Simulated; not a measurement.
# K2Te2Pt: the cost of one run

Method: DFT PBE, scalar-relativistic, plane waves, PAW.

## (1) Starting point

The structure is tetragonal, space group P4/nmm (No. 129). Conventional cell: a = 5.071 Å, b = 5.071 Å, c = 12.513 Å, α = 90.00°, β = 90.00°, γ = 90.00°. Around K (site symmetry 4mm) lie 5 Te at 2.87 to 3.25 Å. Around K (site symmetry -4m2) lie 4 Te at 3.03 Å. Te (site symmetry 4mm) is surrounded by 5 K at 3.03 to 3.25 Å and 4 Pt at 3.87 Å. Te (site symmetry -4m2) is surrounded by 4 K at 2.87 Å and 4 Pt at 4.04 Å. Pt (site symmetry 4mm) has 8 Te at 3.87 to 4.04 Å and 8 K at 4.01 to 4.02 Å as nearest neighbours.

Coordinates:

```cif
data_structure
_symmetry_space_group_name_H-M 'P 1'
_symmetry_Int_Tables_number 1
_cell_length_a 5.0706
_cell_length_b 5.0706
_cell_length_c 12.5126
_cell_angle_alpha 90.000
_cell_angle_beta 90.000
_cell_angle_gamma 90.000
_cell_volume 321.71
loop_
_atom_site_label
_atom_site_type_symbol
_atom_site_fract_x
_atom_site_fract_y
_atom_site_fract_z
_atom_site_occupancy
K1 K 0.50000 0.00000 0.10800 1
K2 K 0.00000 0.50000 0.89200 1
K3 K 0.00000 0.00000 0.50000 1
K4 K 0.50000 0.50000 0.50000 1
Te1 Te 0.50000 0.00000 0.36800 1
Te2 Te 0.00000 0.50000 0.63200 1
Te3 Te 0.00000 0.00000 0.00000 1
Te4 Te 0.50000 0.50000 0.00000 1
Pt1 Pt 0.50000 0.00000 0.74900 1
Pt2 Pt 0.00000 0.50000 0.25100 1
```

(A quick probe on a coarse mesh, which set the mesh and smearing, is not shown.)

## (3) Rough relaxation on the coarse mesh

The input, input.yaml:

```yaml
crystal:
  lattice:
    - [5.0706230994, 0.0, 0.0]
    - [0.0, 5.0706230994, 0.0]
    - [0.0, 0.0, 12.5125823745]
  atoms:
    - { symbol: K, position: [0.5, 0.0, 0.108] }
    - { symbol: K, position: [0.0, 0.5, 0.892] }
    - { symbol: K, position: [0.0, 0.0, 0.5] }
    - { symbol: K, position: [0.5, 0.5, 0.5] }
    - { symbol: Te, position: [0.5, 0.0, 0.368] }
    - { symbol: Te, position: [0.0, 0.5, 0.632] }
    - { symbol: Te, position: [0.0, 0.0, 0.0] }
    - { symbol: Te, position: [0.5, 0.5, 0.0] }
    - { symbol: Pt, position: [0.5, 0.0, 0.749] }
    - { symbol: Pt, position: [0.0, 0.5, 0.251] }
basis:
  ecutwfc: 420
kpoints:
  mp_grid: { grid: [4, 4, 2] }
hamiltonian:
  xc: pbe
scf:
  occupations: { method: gaussian, width: 0.1 }
  lower_state_search: "off"
output:
  forces: true
  stress: true
  eigenvalues: true
relax:
  adjacent_minimum: "off"
  f_tol: 0.04
  max_steps: 70
  cell: { stress_tol: 0.4 }
```

The run is started by

```console
dft run input.yaml --threads 1 --pin off --max-ram 2560MiB --backend cpu --events-out ev --progress --plain --runs-dir out
```

**Question.** How long does this run take on 1 thread of Arm Neoverse V2, shared host, and how much memory does it need?

About 5.8 min, with a peak of 0.68 GiB.
